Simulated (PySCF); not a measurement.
# C4H10Se: a tour of settings

Aim: see how C4H10Se (`CC(C)C[SeH]`) answers to the choice of functional, basis, grid and SCF options, and what happens with inputs that are wrong on purpose.

Computed with PySCF 2.14.0, with density-fitted response routines of our own, on a single molecule in the gas phase. Atoms count from 0, in the outputs and in this text.

## Step 1: The molecule as given

15 atoms, charge 0, multiplicity 1; geometry from: GFN2-xTB.

Bonds of the start (Å): C0–C1 1.52, C1–C2 1.53, C1–C3 1.52, C3–Se4 1.97, C0–H5 1.09, C0–H6 1.09, C0–H7 1.09, C1–H8 1.10, C2–H9 1.09, C2–H10 1.09, C2–H11 1.09, C3–H12 1.09, C3–H13 1.09, Se4–H14 1.45.

## Step 2: Indirect couplings: X3LYP/pcSseg-0

The job: settings as JSON, then the geometry in Å.

```
{"job": {"kind": "j", "xc": "X3LYP", "basis": "pcSseg-0", "scf": {"conv": 1e-06}}, "charge": 0, "multiplicity": 1}
C     -1.098595    -0.995515     0.199265
C      0.007319     0.044001     0.339408
C     -0.584815     1.431672     0.582172
C      0.882819     0.090109    -0.906700
Se     1.933122    -1.552083    -1.214750
H     -1.680708    -1.059344     1.115131
H     -1.766132    -0.730674    -0.618253
H     -0.673848    -1.976325    -0.006195
H      0.635296    -0.222796     1.198633
H     -1.211441     1.421220     1.470606
H      0.201427     2.169909     0.724991
H     -1.195700     1.737009    -0.265057
H      0.276915     0.204351    -1.807938
H      1.598377     0.913292    -0.859646
H      2.671549    -1.466836     0.026422
```

Method: X3LYP/pcSseg-0 indirect spin-spin coupling, non-relativistic, gas phase.

Command:

```console
OMP_NUM_THREADS=1 python probes_run.py task.json out
```

The driver reads the jobs from task.json and runs them one after another.

Log:

```text
final grid: 111632 points
cycle   1  E = -2556.7601592576  dE = -1.244e+00  |g| = 3.389e-01  |ddm| = 3.599e+00
cycle   2  E = -2556.7590968264  dE =  1.062e-03  |g| = 3.383e-01  |ddm| = 8.705e-01
cycle   3  E = -2556.7897411478  dE = -3.064e-02  |g| = 3.689e-02  |ddm| = 4.481e-01
cycle   4  E = -2556.7900283018  dE = -2.872e-04  |g| = 1.904e-02  |ddm| = 1.114e-01
cycle   5  E = -2556.7901314795  dE = -1.032e-04  |g| = 3.291e-03  |ddm| = 3.713e-02
cycle   6  E = -2556.7901338970  dE = -2.418e-06  |g| = 1.277e-03  |ddm| = 5.292e-03
cycle   7  E = -2556.7901343255  dE = -4.285e-07  |g| = 1.154e-04  |ddm| = 1.915e-03
converged SCF energy = -2556.7901343255

Indirect spin-spin couplings (Hz)
  i      j    bonds     total        FC       PSO       DSO        SD
  0 C    1 C    1     74.844    74.976    -0.381     0.249         -
  0 C    2 C    2     -1.715    -1.550    -0.179     0.014         -
  0 C    3 C    2     -2.434    -2.322    -0.174     0.062         -
  0 C    5 H    1    138.876   136.459     1.577     0.841         -
  0 C    6 H    1    137.068   134.622     1.557     0.889         -
  0 C    7 H    1    141.120   138.795     1.397     0.928         -
  0 C    8 H    2     -5.844    -5.942     0.101    -0.003         -
  0 C    9 H    3      2.293     2.248    -0.014     0.058         -
  0 C   10 H    3      9.446     9.688     0.167    -0.409         -
  0 C   11 H    3      2.837     2.811    -0.016     0.042         -
  0 C   12 H    3      3.773     3.594    -0.005     0.184         -
  0 C   13 H    3      7.104     7.300     0.177    -0.372         -
  0 C   14 H    4     -0.344    -0.247     0.029    -0.126         -
  1 C    2 C    1     70.112    70.130    -0.254     0.236         -
  1 C    3 C    1     73.895    74.364    -0.791     0.321         -
  1 C    5 H    2     -4.983    -5.095     0.120    -0.008         -
  1 C    6 H    2     -6.308    -6.443     0.113     0.023         -
  1 C    7 H    2     -5.855    -6.061     0.130     0.076         -
  1 C    8 H    1    139.501   136.761     1.419     1.322         -
  1 C    9 H    2     -5.262    -5.397     0.154    -0.018         -
  1 C   10 H    2     -5.178    -5.285     0.128    -0.020         -
  1 C   11 H    2     -6.395    -6.549     0.158    -0.004         -
  1 C   12 H    2     -5.720    -5.929     0.080     0.129         -
  1 C   13 H    2     -3.217    -3.355     0.028     0.110         -
  1 C   14 H    3      2.099     1.910    -0.030     0.220         -
  2 C    3 C    2     -0.612    -0.558    -0.114     0.060         -
  2 C    5 H    3      2.078     2.048     0.010     0.020         -
  2 C    6 H    3      3.480     3.431    -0.008     0.057         -
  2 C    7 H    3     10.290    10.502     0.178    -0.389         -
  2 C    8 H    2     -6.284    -6.342     0.099    -0.041         -
  2 C    9 H    1    139.950   137.649     1.513     0.788         -
  2 C   10 H    1    139.023   136.693     1.532     0.797         -
  2 C   11 H    1    138.072   135.748     1.506     0.818         -
  2 C   12 H    3      1.865     1.793     0.004     0.068         -
  2 C   13 H    3      3.288     3.136    -0.019     0.171         -
  2 C   14 H    4     -0.352    -0.307     0.058    -0.104         -
  3 C    5 H    3     11.367    11.519     0.158    -0.310         -
  3 C    6 H    3      3.125     3.002    -0.069     0.192         -
  3 C    7 H    3      3.156     2.996    -0.070     0.230         -
  3 C    8 H    2     -7.648    -7.821    -0.037     0.209         -
  3 C    9 H    3     13.373    13.482     0.198    -0.307         -
  3 C   10 H    3      2.726     2.520     0.001     0.205         -
  3 C   11 H    3      3.449     3.227     0.009     0.213         -
  3 C   12 H    1    153.218   150.895     0.930     1.393         -
  3 C   13 H    1    154.771   152.405     1.004     1.363         -
  3 C   14 H    2     -1.889    -2.194     0.406    -0.101         -
  5 H    6 H    2    -12.110   -11.020     1.006    -2.096         -
  5 H    7 H    2    -12.456   -11.501     0.987    -1.942         -
  5 H    8 H    3      2.714     2.624    -0.010     0.101         -
  5 H    9 H    4      0.600    -0.103    -0.614     1.316         -
  5 H   10 H    4     -0.777     0.017     0.616    -1.411         -
  5 H   11 H    4     -0.506    -0.159     0.209    -0.556         -
  5 H   12 H    4     -0.746    -0.084     0.640    -1.301         -
  5 H   13 H    4      0.714     1.553     0.785    -1.624         -
  5 H   14 H    5     -0.272     0.061     0.250    -0.584         -
  6 H    7 H    2    -12.146   -11.308     0.943    -1.780         -
  6 H    8 H    3      6.836     8.194     1.078    -2.437         -
  6 H    9 H    4     -0.345    -0.128     0.103    -0.320         -
  6 H   10 H    4     -0.892    -0.082     0.649    -1.459         -
  6 H   11 H    4      0.608    -0.179    -0.644     1.431         -
  6 H   12 H    4      0.968    -0.202    -0.709     1.879         -
  6 H   13 H    4     -0.780    -0.143     0.581    -1.218         -
  6 H   14 H    5     -1.153     0.001     0.445    -1.599         -
  7 H    8 H    3      2.239     2.019     0.019     0.201         -
  7 H    9 H    4     -0.589     0.133     0.625    -1.346         -
  7 H   10 H    4      1.146     1.995     0.794    -1.643         -
  7 H   11 H    4     -0.856    -0.154     0.627    -1.329         -
  7 H   13 H    4     -1.058    -0.137     0.644    -1.565         -
  7 H   14 H    5     -0.168     0.102    -0.171    -0.098         -
  8 H    9 H    3      2.347     2.373     0.045    -0.072         -
  8 H   10 H    3      2.467     2.417     0.015     0.035         -
  8 H   11 H    3      7.105     8.506     1.088    -2.489         -
  8 H   12 H    3      6.597     7.818     1.021    -2.242         -
  8 H   13 H    3      1.917     1.670     0.079     0.168         -
  8 H   14 H    4      1.872    -0.191    -0.782     2.846         -
  9 H   10 H    2    -12.440   -11.200     1.030    -2.270         -
  9 H   11 H    2    -12.516   -11.319     1.005    -2.202         -
  9 H   12 H    4     -0.832    -0.177     0.628    -1.283         -
  9 H   13 H    4     -0.511     0.132     0.609    -1.253         -
  9 H   14 H    5     -0.308    -0.109     0.290    -0.489         -
 10 H   11 H    2    -12.118   -10.945     1.007    -2.180         -
 10 H   12 H    4     -0.320    -0.144     0.233    -0.409         -
 10 H   13 H    4      1.000    -0.150    -0.754     1.904         -
 10 H   14 H    5      0.170     0.033     0.066     0.071         -
 11 H   12 H    4      0.787    -0.154    -0.601     1.542         -
 11 H   14 H    5     -0.596     0.046     0.409    -1.050         -
 12 H   13 H    2    -11.422   -11.325     0.841    -0.938         -
 12 H   14 H    3      5.820     8.772     0.844    -3.796         -
 13 H   14 H    3      2.498     2.151    -0.162     0.510         -
```

It took 24 s on 1 thread, shared host.

The basis is not made for couplings: without tight functions at the nuclei these values are rough.

Couplings of 1 Hz or more, nine at most for each number of bonds, with means over like pairs (isotopes 13C, 1H):

```
   pair  bonds  J (Hz)  Fermi contact (Hz)  dihedral (°)
 C3–H12      1   154.0               151.7             –
  C1–H8      1   139.5               136.8             –
  C0–H5      1   139.0               136.7             –
  C1–C3      1    73.9                74.4             –
  C0–C1      1    72.5                72.6             –
  H5–H6      2   -12.3               -11.2             –
H12–H13      2   -11.4               -11.3             –
  C3–H8      2    -7.6                -7.8             –
  C0–H8      2    -6.1                -6.1             –
  C1–H5      2    -5.7                -5.8             –
 C1–H12      2    -4.5                -4.6             –
 C3–H14      2    -1.9                -2.2             –
  C0–C2      2    -1.7                -1.6             –
  C0–C3      2    -1.5                -1.4             –
  C3–H5      3     6.2                 6.1             –
  C0–H9      3     5.1                 5.1             –
 H8–H12      3     4.3                 4.7             –
H12–H14      3     4.2                 5.5             –
 C0–H12      3     4.0                 4.0             –
  H5–H8      3     4.0                 4.4             –
 C1–H14      3     2.1                 1.9           -61
 H8–H14      4     1.9                -0.2             –
```

The spin-dipole term was not solved, so all couplings lack that part.

The response was solved for the nuclei of C, H alone, so couplings that need other nuclei can be missing.

## Step 3: Excited states and response: PBE0/def2-SVPD

The job, as its differences from that of step 2:

```diff
@@ -1,2 +1,2 @@
-{"job": {"kind": "j", "xc": "X3LYP", "basis": "pcSseg-0", "scf": {"conv": 1e-06}}, "charge": 0, "multiplicity": 1}
+{"job": {"kind": "uv", "xc": "PBE0", "basis": "def2-SVPD", "nstates": 25, "ntriplets": 5, "tda": true, "scf": {"aux": "sto-3g", "max_cycle": 76}}, "charge": 0, "multiplicity": 1}
 C     -1.098595    -0.995515     0.199265
```

Level: TDA PBE0/def2-SVPD, vertical, gas phase, core orbitals frozen in the response.

Log:

```text
final grid: 111632 points
cycle   1  E = -2561.7432856968  dE = -1.121e+00  |g| = 3.840e-01  |ddm| = 8.025e+00
cycle   2  E = -2561.7903539848  dE = -4.707e-02  |g| = 1.958e-01  |ddm| = 2.102e+00
cycle   3  E = -2561.7971429025  dE = -6.789e-03  |g| = 1.173e-01  |ddm| = 8.817e-01
cycle   4  E = -2561.8010141546  dE = -3.871e-03  |g| = 1.756e-02  |ddm| = 4.776e-01
cycle   5  E = -2561.8010977107  dE = -8.356e-05  |g| = 3.712e-03  |ddm| = 6.569e-02
cycle   6  E = -2561.8011007647  dE = -3.054e-06  |g| = 1.170e-03  |ddm| = 1.412e-02
cycle   7  E = -2561.8011011515  dE = -3.869e-07  |g| = 2.153e-04  |ddm| = 4.654e-03
cycle   8  E = -2561.8011011681  dE = -1.652e-08  |g| = 6.776e-05  |ddm| = 9.570e-04
cycle   9  E = -2561.8011011699  dE = -1.862e-09  |g| = 1.558e-05  |ddm| = 3.817e-04
cycle  10  E = -2561.8011011700  dE = -9.823e-11  |g| = 4.074e-06  |ddm| = 8.040e-05
converged SCF energy = -2561.8011011700

Static polarisability (au): isotropic 65.771, principal 53.944 60.368 83.002

Singlet excitations
state   eV       nm        f      main configurations
  1   5.4432    227.8   0.00151   H->L 0.98
  2   7.2140    171.9   0.00515   H->L+1 0.95
  3   8.1839    151.5   0.12622   H-1->L 0.78
  4   8.4324    147.0   0.24077   H->L+2 0.94
  5   9.0328    137.3   0.01996   H->L+3 0.57, H-1->L+1 0.31
  6   9.0808    136.5   0.21384   H-1->L+1 0.43, H->L+3 0.26, H->L+4 0.10
  7   9.3546    132.5   0.25905   H->L+4 0.75, H-1->L+1 0.11
  8   9.5335    130.1   0.08066   H->L+5 0.56, H->L+7 0.09
  9   9.8020    126.5   0.10099   H->L+6 0.52, H->L+5 0.25, H-2->L 0.09
 10   9.9994    124.0   0.02613   H-2->L 0.83
 11  10.1184    122.5   0.07897   H->L+7 0.42, H->L+8 0.17, H-1->L+2 0.10
 12  10.3238    120.1   0.05552   H-1->L+2 0.48, H->L+8 0.29
 13  10.6171    116.8   0.04858   H-1->L+2 0.24, H->L+8 0.21, H-4->L 0.16
 14  10.7602    115.2   0.06233   H-3->L 0.63, H->L+9 0.09
 15  10.8108    114.7   0.01211   H-4->L 0.34, H->L+7 0.14, H-1->L+3 0.12
 16  10.8187    114.6   0.00350   H->L+10 0.71, H->L+9 0.22
 17  10.9927    112.8   0.12068   H->L+9 0.24, H-4->L 0.12, H->L+11 0.11
 18  11.0638    112.1   0.00155   H-2->L+1 0.77, H-1->L+3 0.12
 19  11.1583    111.1   0.03662   H-1->L+3 0.44, H-2->L+1 0.11, H->L+11 0.11
 20  11.1879    110.8   0.03749   H->L+11 0.61, H->L+9 0.11
 21  11.3019    109.7   0.05120   H-1->L+4 0.50, H-1->L+5 0.19, H-1->L+3 0.10
 22  11.4171    108.6   0.03780   H-1->L+5 0.27, H-5->L 0.22, H-1->L+4 0.14
 23  11.5124    107.7   0.00578   H->L+12 0.39, H-5->L 0.33
 24  11.6417    106.5   0.10027   H-3->L+1 0.23, H->L+12 0.22, H-5->L 0.13
 25  11.7613    105.4   0.01401   H->L+13 0.58, H->L+14 0.18

Triplet excitations (Tamm-Dancoff, eV): 5.4283 6.5760 7.1840 8.0836 8.6112
```

Wall time 52 s (1 thread, shared host).

The run ended normally, but its values are not to be used for the molecule: the fitting basis sto-3g is not made for Coulomb and exchange fitting here.

(Part 1 of 2 ends here.)
